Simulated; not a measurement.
# SrHfN2: the cost of one run

Method: DFT PBEsol, frozen-core PAW, scalar-relativistic unless said.

1 further run of the same task is left out (it didn't finish). Runs told in other sessions of the task aren't counted.

## 1. The starting structure

It takes space group R-3m (No. 166, trigonal). Conventional cell: a = 3.357 Å, b = 3.357 Å, c = 17.766 Å, α = 90.00°, β = 90.00°, γ = 120.00°. Around Sr (site symmetry -3m) lie 6 N at 2.64 Å. Hf (site symmetry -3m) has 6 N at 2.26 Å in its first shell of neighbours. N (site symmetry 3m) has 3 Hf at 2.26 Å and 3 Sr at 2.64 Å in its first shell of neighbours.

As a file:

```
CELL_PARAMETERS angstrom
1.67836 0.96900 5.92203
-1.67836 0.96900 5.92203
0.00000 -1.93801 5.92203
ATOMIC_POSITIONS crystal
Sr 0.00000 0.00000 0.00000
Hf 0.50000 0.50000 0.50000
N 0.23263 0.23263 0.23263
N 0.76737 0.76737 0.76737
```

Cartesian axes are those of the input's lattice vectors. The structure goes back to a database entry.

## 2. Cell and atoms relaxed, PAW

input.yaml

```yaml
crystal:
  lattice:
    - [1.67836310559, 0.96900339081, 5.9220280018]
    - [-1.67836310559, 0.96900339081, 5.9220280018]
    - [0.0, -1.93800678162, 5.9220280018]
  atoms:
    - { symbol: Sr, position: [0.0, 0.0, 0.0] }
    - { symbol: Hf, position: [0.5, 0.5, 0.5] }
    - { symbol: "N", position: [0.232632, 0.232632, 0.232632] }
    - { symbol: "N", position: [0.767368, 0.767368, 0.767368] }
kpoints:
  mp_grid: { grid: [10, 10, 10] }
scf:
  occupations: { method: fermi_dirac, width: 0.1 }
hamiltonian:
  xc: pbesol
  pseudopotentials: { kind: paw }
relax:
  f_tol: 0.002
  max_steps: 80
  cell: {}
output:
  forces: true
  stress: true
```

Command:

```
$ dft run input.yaml --threads 1 --pin off --max-ram 3072MiB --backend cpu --events-out ev --progress --plain --runs-dir out
```

Q: Estimate wall time and peak memory on 1 thread of AMD EPYC 9R45 (Zen 5), shared host.

About 22 s, with a peak of 0.53 GiB.
